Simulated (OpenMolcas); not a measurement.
# Cr²⁺ among point charges: CASSCF and CASPT2 levels and susceptibility

How does a field of 6 point charges split the states of Cr²⁺, and what χT follows?

The numbers are computed with OpenMolcas 26.06 (state-averaged CASSCF and CASPT2, spin-orbit coupling by RASSI with atomic mean-field integrals), except any that are marked as measured or tabulated.

## 1. What is computed

* Species: Cr²⁺ (chromium, Z = 24, 22 electrons)
* Basis: ANO-RCC-VTZP [6s5p3d2f1g], 59 functions
* Scalar Hamiltonian: DKH2, point nucleus
* Inactive shells: 1s 2s 2p 3s 3p
* Active space: 4 electrons in 5 orbitals (3d)
* Some configurations of this space: 3d4
* Orbitals: optimised for each spin and parity, averaged over all roots

The outer shells:

3d4
```
3d [↑ ][↑ ][↑ ][↑ ][  ]
```

The ion sits among 6 point charges of -1.1 e arranged as an octahedron (Oh), 2.02 Å from the ion.

Each step is its own input file, run in one work folder so that later steps find the files of earlier ones. Labels, J, g values, rates, χT and fits are worked out afterwards by a script from the matrices that RASSI stores. The input lists half of the charges; inversion (Group=XYZ) makes the rest.

## 2. One- and two-electron integrals

Input file a.inp:

```
&GATEWAY
Coord
1

Cr 0.0 0.0 0.0
Basis=ANO-RCC-VTZP
Group=XYZ
NoMove
AngMom=0.0 0.0 0.0
AMFI
XField
3 Angstrom 0
2.020000 0.000000 0.000000 -1.100000
0.000000 2.020000 0.000000 -1.100000
0.000000 0.000000 2.020000 -1.100000
&SEWARD
```

Started as:

```sh
$ OMP_NUM_THREADS=1 MOLCAS_MEM=1689 MOLCAS_PROJECT=a pymolcas a.inp > a.log
```

Log:

```text
Basis set label: CR.ANO-RCC...6S5P3D2F1G.

      Electronic valence basis set:
      ------------------
      Associated Effective Charge  24.000000 au
      Associated Actual Charge     24.000000 au
      Nuclear Model: Point charge

      Shell  nPrim  nBasis  Cartesian Spherical Contaminant
         s      21       6        X
         p      15       5        X
         d      10       3                 X
         f       6       2                 X
         g       4       1                 X
                  Relativistic Douglas-Kroll-Hess integrals:
                    - DKH order of Hamiltonian: 2
                    - DKH order of Properties : 0
                  Atomic mean-field integrals
```

## 3. Reference wave functions, quintets of even parity, 5 roots

Input file a.inp:

```
&RASSCF
FileOrb=start.orb
Symmetry=1
Spin=5
nActEl=4 0 0
Inactive=3 6
Ras2=5 0
CIRoot=5 5 1
SDav=5
CIMx=300
Iter=120 100
PrWF=0.3
OrbListing=Nothing
MaxOrb=0
>>> COPY $Project.JobIph JOB001
```

start.orb holds the contracted functions of the basis, ordered by shell, or the orbitals of the step before.

Log (excerpt; [...] marks lines left out):

```text
[...]
      Number of active orbitals                  5
[...]
      Spin quantum number                      2.0
[...]
      Active orbitals                            5   0
[...]
      Number of CSFs                             5
      Number of root(s) required                 5
[...]
      Convergence after  9 iterations
[...]
      Natural orbitals and occupation numbers for root  1
      sym 1:   1.000000   1.000000   1.000000  -0.000000   1.000000
      Natural orbitals and occupation numbers for root  2
      sym 1:   1.000000   1.000000   0.000000   1.000000   1.000000
      Natural orbitals and occupation numbers for root  3
      sym 1:  -0.000000   1.000000   1.000000   1.000000   1.000000
::    RASSCF root number  1 Total energy:  -1052.34148620
::    RASSCF root number  2 Total energy:  -1052.34148620
::    RASSCF root number  3 Total energy:  -1052.32638893
::    RASSCF root number  4 Total energy:  -1052.32638893
::    RASSCF root number  5 Total energy:  -1052.32638893
```

## 4. Reference wave functions, triplets of even parity, 45 roots

Input file a.inp:

```
&RASSCF
FileOrb=start.orb
Symmetry=1
Spin=3
nActEl=4 0 0
Inactive=3 6
Ras2=5 0
CIRoot=45 45 1
SDav=45
CIMx=300
Iter=120 100
PrWF=0.3
OrbListing=Nothing
MaxOrb=0
>>> COPY $Project.JobIph JOB002
```

Log (excerpt; [...] marks lines left out):

```text
[...]
      Number of active orbitals                  5
[...]
      Spin quantum number                      1.0
[...]
      Active orbitals                            5   0
[...]
      Number of CSFs                            45
      Number of root(s) required                45
[...]
      Convergence after  8 iterations
[...]
      Natural orbitals and occupation numbers for root  1
      sym 1:   0.227356   1.000018   0.073033   0.998297   1.701296
      Natural orbitals and occupation numbers for root  2
      sym 1:   1.701227   1.000065   0.227441   0.998268   0.072999
      Natural orbitals and occupation numbers for root  3
      sym 1:   0.999362   1.700263   0.072543   0.999239   0.228593
::    RASSCF root number  1 Total energy:  -1052.25948367
::    RASSCF root number  2 Total energy:  -1052.25948367
::    RASSCF root number  3 Total energy:  -1052.25948367
[...]
::    RASSCF root number 27 Total energy:  -1052.21192537
::    RASSCF root number 28 Total energy:  -1052.20709744
::    RASSCF root number 29 Total energy:  -1052.20709744
::    RASSCF root number 30 Total energy:  -1052.20709744
```

## 5. CASSCF: singlets of even parity, 50 roots

Input file a.inp:

```
&RASSCF
FileOrb=start.orb
Symmetry=1
Spin=1
nActEl=4 0 0
Inactive=3 6
Ras2=5 0
CIRoot=50 50 1
SDav=50
CIMx=300
Iter=120 100
PrWF=0.3
OrbListing=Nothing
MaxOrb=0
>>> COPY $Project.JobIph JOB003
```

Log (excerpt; [...] marks lines left out):

```text
[...]
      Number of active orbitals                  5
[...]
      Spin quantum number                      0.0
[...]
      Active orbitals                            5   0
[...]
      Number of CSFs                            50
      Number of root(s) required                50
[...]
      Convergence after  7 iterations
[...]
      Natural orbitals and occupation numbers for root  1
      sym 1:   0.912018   1.700906   0.125309   1.074259   0.187508
      Natural orbitals and occupation numbers for root  2
      sym 1:   1.750617   1.069878   0.111150   0.909273   0.159082
      Natural orbitals and occupation numbers for root  3
      sym 1:   1.240377   1.721691   0.148365   0.769570   0.119996
::    RASSCF root number  1 Total energy:  -1052.21516409
::    RASSCF root number  2 Total energy:  -1052.21516409
::    RASSCF root number  3 Total energy:  -1052.21516409
[...]
::    RASSCF root number 27 Total energy:  -1052.14838630
::    RASSCF root number 28 Total energy:  -1052.14838630
::    RASSCF root number 29 Total energy:  -1052.12947582
::    RASSCF root number 30 Total energy:  -1052.12947582
```

## 6. State interaction with spin-orbit coupling

Input file a.inp:

```
&RASSI
NrOfJobIphs=3 5 45 50
1 2 3 4 5
1 2 3 4 5 6 7 8 9 10 11 12 13 14 15 16 17 18 19 20 21 22 23 24 25 26 27
28 29 30 31 32 33 34 35 36 37 38 39 40 41 42 43 44 45
1 2 3 4 5 6 7 8 9 10 11 12 13 14 15 16 17 18 19 20 21 22 23 24 25 26 27
28 29 30 31 32 33 34 35 36 37 38 39 40 41 42 43 44 45 46 47 48 49 50
IphNames
JOB001
JOB002
JOB003
EJob
SpinOrbit
DIPRint=1.0
SOCoupling=1000.0
Subsets=2
Property=9
'ANGMOM' 1 'ANGMOM' 2 'ANGMOM' 3 'MLTPL  1' 1 'MLTPL  1' 2 'MLTPL  1' 3
'AMFI' 1 'AMFI' 2 'AMFI' 3
SOProperty=3
'ANGMOM' 1 'ANGMOM' 2 'ANGMOM' 3
```

Log:

```text
SPIN-FREE ENERGIES:
  (Shifted by EMIN (a.u.) =      -1052.3414861988)

 SF State       Relative EMIN(au)   Rel lowest level(eV)    D:o, cm**(-1)      L_eff

     1             0.0000000000        0.0000000000              0.0000         2.0
     2             0.0000000000        0.0000000000              0.0000         2.0
     3             0.0150972639        0.4108174806           3313.4664         2.0
     4             0.0150972639        0.4108174806           3313.4664         2.0
     5             0.0150972639        0.4108174806           3313.4664         2.0
     6             0.0820025312        2.2314025491          17997.4753         4.4
     7             0.0820025312        2.2314025491          17997.4753         4.4
     8             0.0820025312        2.2314025491          17997.4753         4.4
     9             0.0915693500        2.4917289512          20097.1493         5.0
    10             0.0915693500        2.4917289512          20097.1493         5.0
    11             0.0955608225        2.6003424521          20973.1763         3.6
    12             0.0955608225        2.6003424521          20973.1763         3.6
    13             0.0955608225        2.6003424521          20973.1763         3.6
    14             0.0967940280        2.6338996817          21243.8336         4.4
    15             0.0967940280        2.6338996817          21243.8336         4.4
    16             0.0967940280        2.6338996817          21243.8336         4.4
    17             0.1043662898        2.8399514216          22905.7530         3.0
    18             0.1092770403        2.9735797525          23983.5381         4.3
    19             0.1092770403        2.9735797525          23983.5381         4.3
    20             0.1092770403        2.9735797525          23983.5381         4.3
    21             0.1116377749        3.0378186124          24501.6595         4.0
    22             0.1137736582        3.0959389585          24970.4317         3.8
    23             0.1137736582        3.0959389585          24970.4317         3.8
    24             0.1137736582        3.0959389585          24970.4317         3.8
    25             0.1203010881        3.2735593750          26403.0370         4.0
    26             0.1203010881        3.2735593750          26403.0370         4.0
    27             0.1228571054        3.3431121469          26964.0179         3.6
    28             0.1228571054        3.3431121469          26964.0179         3.6
    29             0.1228571054        3.3431121469          26964.0179         3.6
    51             0.1263221101        3.4373997291          27724.4985         5.2
    52             0.1263221101        3.4373997291          27724.4985         5.2
    53             0.1263221101        3.4373997291          27724.4985         5.2
    54             0.1273295002        3.4648122112          27945.5951         5.7
    55             0.1273295002        3.4648122112          27945.5951         5.7
    30             0.1295608270        3.5255297069          28435.3148         3.1
    31             0.1295608270        3.5255297069          28435.3148         3.1
    32             0.1295608270        3.5255297069          28435.3148         3.1
    35             0.1343887568        3.6569043676          29494.9229         3.9
    33             0.1343887568        3.6569043676          29494.9229         3.9
    34             0.1343887568        3.6569043676          29494.9229         3.9
Eigenvalues of complex Hamiltonian:
   -----------------------------------
  (Shifted by EMIN (a.u.) =      -1052.3414861988)

 SO State       Relative EMIN(au)   Rel lowest level(eV)    D:o, cm**(-1)     J-value

     1            -0.0001888345        0.0000000000              0.0000         2.1
     2            -0.0001444526        0.0012076940              9.7407         2.5
     3            -0.0001444526        0.0012076940              9.7407         2.5
     4            -0.0001444526        0.0012076940              9.7407         1.5
     5            -0.0001000021        0.0024172523             19.4965         2.3
     6            -0.0001000021        0.0024172523             19.4965         2.3
     7            -0.0000616070        0.0034620369             27.9232         2.3
     8            -0.0000616070        0.0034620369             27.9232         2.3
     9            -0.0000616070        0.0034620369             27.9232         2.3
    10            -0.0000228705        0.0045161113             36.4249         2.4
    11             0.0145282907        0.4004733782           3230.0356         2.0
    12             0.0145282907        0.4004733782           3230.0356         2.0
    13             0.0145282907        0.4004733782           3230.0356         1.6
    14             0.0145676143        0.4015434290           3238.6662         2.0
    15             0.0145676143        0.4015434290           3238.6662         2.0
    16             0.0145676143        0.4015434290           3238.6662         2.0
    17             0.0146198067        0.4029636550           3250.1211         2.1
    18             0.0153673945        0.4233065556           3414.1976         2.8
    19             0.0153673945        0.4233065556           3414.1976         2.8
    20             0.0153673945        0.4233065556           3414.1976         2.4
    21             0.0153895169        0.4239085366           3419.0529         2.8
    22             0.0153895169        0.4239085366           3419.0529         2.6
    23             0.0158933599        0.4376188030           3529.6337         2.9
    24             0.0158933599        0.4376188030           3529.6337         3.3
    25             0.0158933599        0.4376188030           3529.6337         2.9
    26             0.0817461608        2.2295648031          17982.6529         4.1
    27             0.0818941477        2.2335917326          18015.1323         3.8
    28             0.0818941477        2.2335917326          18015.1323         4.0
    29             0.0818941477        2.2335917326          18015.1323         4.0
    30             0.0819215991        2.2343387231          18021.1571         3.8
    31             0.0819215991        2.2343387230          18021.1571         3.2
    32             0.0819215991        2.2343387230          18021.1571         3.2
    33             0.0819646325        2.2355097209          18030.6019         3.8
    34             0.0819646325        2.2355097209          18030.6019         2.9
    35             0.0914925646        2.4947779618          20121.7413         3.8
    36             0.0914925646        2.4947779618          20121.7413         3.8
    37             0.0914925646        2.4947779618          20121.7413         4.8
    38             0.0914963236        2.4948802504          20122.5663         3.5
    39             0.0914963236        2.4948802504          20122.5663         4.4
    40             0.0914963236        2.4948802504          20122.5663         4.4
    41             0.0936132058        2.5524835482          20587.1682         2.8
Weights of the five most important spin-orbit-free states for each spin-orbit state.

 SO State  Total energy (au)           Spin-free states, spin, and weights
 -------------------------------------------------------------------------------------------------------
    1        -0.000189       1 2.0  0.4953    2 2.0  0.4953    3 2.0  0.0030    4 2.0  0.0030    5 2.0  0.0030
    2        -0.000144       2 2.0  0.7448    1 2.0  0.2483    4 2.0  0.0030    5 2.0  0.0030    3 2.0  0.0004
    3        -0.000144       2 2.0  0.7448    1 2.0  0.2483    5 2.0  0.0030    4 2.0  0.0030    3 2.0  0.0004
    4        -0.000144       1 2.0  0.9931    3 2.0  0.0056    5 2.0  0.0004    4 2.0  0.0004    8 1.0  0.0001
    5        -0.000100       2 2.0  0.4979    1 2.0  0.4979    4 2.0  0.0023    3 2.0  0.0015    5 2.0  0.0001
    6        -0.000100       2 2.0  0.4979    1 2.0  0.4979    5 2.0  0.0025    3 2.0  0.0011    4 2.0  0.0003
    7        -0.000062       2 2.0  0.9977    4 2.0  0.0010    5 2.0  0.0010    1 2.0  0.0001    8 1.0  0.0000
    8        -0.000062       1 2.0  0.7464    2 2.0  0.2514    3 2.0  0.0010    4 2.0  0.0007    5 2.0  0.0003
    9        -0.000062       1 2.0  0.7502    2 2.0  0.2476    3 2.0  0.0010    5 2.0  0.0007    4 2.0  0.0003
   10        -0.000023       1 2.0  0.4999    2 2.0  0.4999   24 1.0  0.0000   23 1.0  0.0000   22 1.0  0.0000
   11         0.014528       5 2.0  0.5641    4 2.0  0.2394    3 2.0  0.1953    1 2.0  0.0007    2 2.0  0.0002
   12         0.014528       4 2.0  0.5641    5 2.0  0.2394    3 2.0  0.1953    1 2.0  0.0007    2 2.0  0.0002
```

These steps: 24 s of run time, 1 thread of Arm Neoverse V1, shared host.

States without spin-orbit coupling:

```
state  degeneracy  E (cm-1)  free-ion L (%)
   5E           2         0         D (100)
  5T2           3      3313         D (100)
  3T1           3     17997          H (70)
   3E           2     20097          H (98)
  3T1           3     20973          H (47)
  3T2           3     21244          H (66)
  3A2           1     22906         F (100)
  3T1           3     23984          H (61)
  3A1           1     24502         G (100)
  3T2           3     24970          F (57)
   3E           2     26403          G (96)
  3T1           3     26964          G (69)
  1T2           3     27724          I (57)
   1E           2     27946          I (87)
  3T1           3     28435          F (46)
  3T2           3     29495          G (86)
  1A2           1     29860          I (99)
  1T2           3     30292          I (55)
  1A1           1     30369          I (49)
  1T1           3     31009          I (59)
   3E           2     33031          D (96)
  1T2           3     33283          I (85)
   1E           2     33982          G (90)
  3T2           3     34773          D (97)
```

With spin-orbit coupling:

```csv
E (cm-1),Degeneracy,Label,2S+1
0.0,1,A1,5
9.7,3,T1,5
19.5,2,E,5
27.9,3,T2,5
36.4,1,A2,5
3230,3,T2,5
3239,3,T1,5
3250,1,A1,5
3414,3,T1,5
3419,2,E,5
3530,3,T2,5
17983,1,A1,3
18015,3,T1,3
18021,3,T2,3
18031,2,E,3
20122,3,T2,3
20123,3,T1,3
20587,1,A1,3
20798,3,T1,3
21186,2,E,3
21226,3,T1,3
21226,3,T2,3
21237,2,E,3
21327,3,T2,3
```

The table of states holds 24 of 43 computed; the rest, higher up, is left out.

Powder χT (cm³ K/mol): 0.73 at 2 K, 1.62 at 5 K, 2.24 at 10 K, 2.58 at 20 K, 2.74 at 50 K, 2.79 at 100 K, 2.82 at 150 K, 2.84 at 200 K, 2.86 at 250 K, 2.87 at 300 K.

Orbitals of the lowest block (energies include the constant potential of the surroundings):

```
shell     space  energy (hartree)  mean occupation  ⟨r²⟩ (bohr²)
   1s  inactive         -221.1401            2.000       0.00539
   2s  inactive          -25.6885            2.000         0.100
   2p  inactive          -21.3270            6.000        0.0824
   3s  inactive           -2.4507            2.000         0.932
   3p  inactive           -1.1624            6.000          1.08
   3d      RAS2                              4.000          1.83
```

(Part 1 of 2 ends here.)
